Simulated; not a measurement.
# WNH3 (singlet): from Hartree-Fock to the top rungs, def2-SVP

An exercise on one series of results from a longer session: the logs are not shown, and one member is left open.

The runs use an electronic-structure code, Gaussian basis; def2-SVP, core rule «outside noble gas», up to 5 orbitals frozen.

To be run: UHF; CCSD(T) on RHF; CCSD(T) on UHF; CISD; CCSDT(Q) on RHF; CASSCF and NEVPT2, 8 electrons in 8 orbitals.

12 further runs of the same task are left out: 3 for a known fault of the program, 4 that didn't finish, 5 set aside as unsound or not needed. Runs told in other sessions of the task aren't counted.

## The geometry

The geometry is a PBE0/def2-TZVP stationary point (not a proven minimum). No spin-orbit coupling is included. Elements past krypton take def2 core potentials.

5 atoms, charge 0, spin multiplicity 1.

Atoms are counted from 1 here; the program's logs count them from 0.

Bond lengths: W1–N2 2.105 Å, N2–H3 1.024 Å, N2–H4 1.024 Å, N2–H5 1.024 Å. Angles: W1–N2–H3 111.3°, W1–N2–H4 111.3°, W1–N2–H5 111.3°, H3–N2–H4 107.6°, H3–N2–H5 107.6°, H4–N2–H5 107.6°.

Geometry (Å):

```tsv
atom	x (Å)	y (Å)	z (Å)
W1	-0.1840	0.0013	0.0012
N2	1.9208	-0.0139	-0.0122
H3	2.2855	-0.9707	-0.0095
H4	2.3011	0.4649	0.8091
H5	2.2905	0.4561	-0.8435
```

Set-up of the first run:

in.yaml

```yaml
crystal:
  periodic: [false, false, false]
  atoms:
    - {symbol: W, position_ang: [-0.184046, 0.001330, 0.001173]}
    - {symbol: N, position_ang: [1.920754, -0.013875, -0.012240]}
    - {symbol: H, position_ang: [2.285493, -0.970688, -0.009473]}
    - {symbol: H, position_ang: [2.301080, 0.464914, 0.809128]}
    - {symbol: H, position_ang: [2.290485, 0.456095, -0.843480]}
basis:
  gaussian: {orbitals: def2-SVP}
magnetization: {spin_polarized: true, initial_magnetization: 0}
hamiltonian: {xc: hf}
output: {orbitals: {seedname: orbitals}}
```

Command:

```bash
> dft run in.yaml --threads 1 --pin off --events-out ev --progress --plain --max-ram 2393MiB
```

Steps of the session up to this table: UHF; CCSD(T) on RHF; CCSD(T) on UHF; CISD; CCSDT(Q) on RHF; CASSCF and NEVPT2, 8 electrons in 8 orbitals.

One table of the session follows, with a row left open; its other results are not shown here.

It belongs to the step «Misses and costs». 

| method | from RCCSDT(Q) (kcal/mol) |
| --- | --- |
| RHF | +215.71 |
| UHF | +186.64 |
| RMP2 | +29.76 |
| UMP2 | +9.38 |
| RCCSD | +10.50 |
| UCCSD | -25.29 |
| RCCSD(T) | +2.99 |
| UCCSD(T) | -47.44 |
| RCCSDT | ? |
| RCCSDT(Q) | 0 |
| CASSCF frontier | +149.57 |
| NEVPT2 frontier | +34.11 |

**Question.** Estimate the row for RCCSDT.

The run gave: from RCCSDT(Q) (kcal/mol): +0.80. In the column «from RCCSDT(Q) (kcal/mol)» it lies between RCCSDT(Q) (0) and RCCSD(T) (+2.99).

Not comparable, so not listed: CISD (they don't share determinant, frozen orbitals or solution with the rows shown, or repeat one).

The program flags UCCSD(T) as in doubt (see the logs), so read those rows with care; the flags are large orbital response, other amplitudes.

Caveats from the session: The determinant of HF (⟨S²⟩ 2.07) is far from a pure spin state, so its energy mixes those of several spin states; that is harmless only where they are near-degenerate. The determinant of CCSD(T) (⟨S²⟩ 2.07) is far from a pure spin state, so its energy mixes those of several spin states; high orders of coupled cluster remove much of that, low ones don't. The program flags UCCSD(T) as in doubt, so read those rows with care; the flags are large orbital response, other amplitudes. Warnings: restricted reference is unstable; spin contamination; large T1 diagnostic. Restricted and unrestricted rows rest on different reference determinants; a gap between their highest levels can come from leftover correlation error, from unlike frozen cores or from another state. Warnings in the runs' records: large orbital response.

Time and hardware: 6 timed runs behind this (inputs of 5 atoms) took 4.6 s to 7.4 min of wall time each (median 28 s), on one thread of Arm Neoverse V2. For example: CCSDT(Q)/def2-SVP, 2 min; CCSD(T)/def2-SVP (2 runs), 40 s to 7.4 min each. This isn't a like-for-like benchmark. The hosts were shared, so the times are rough. The program was a development build.
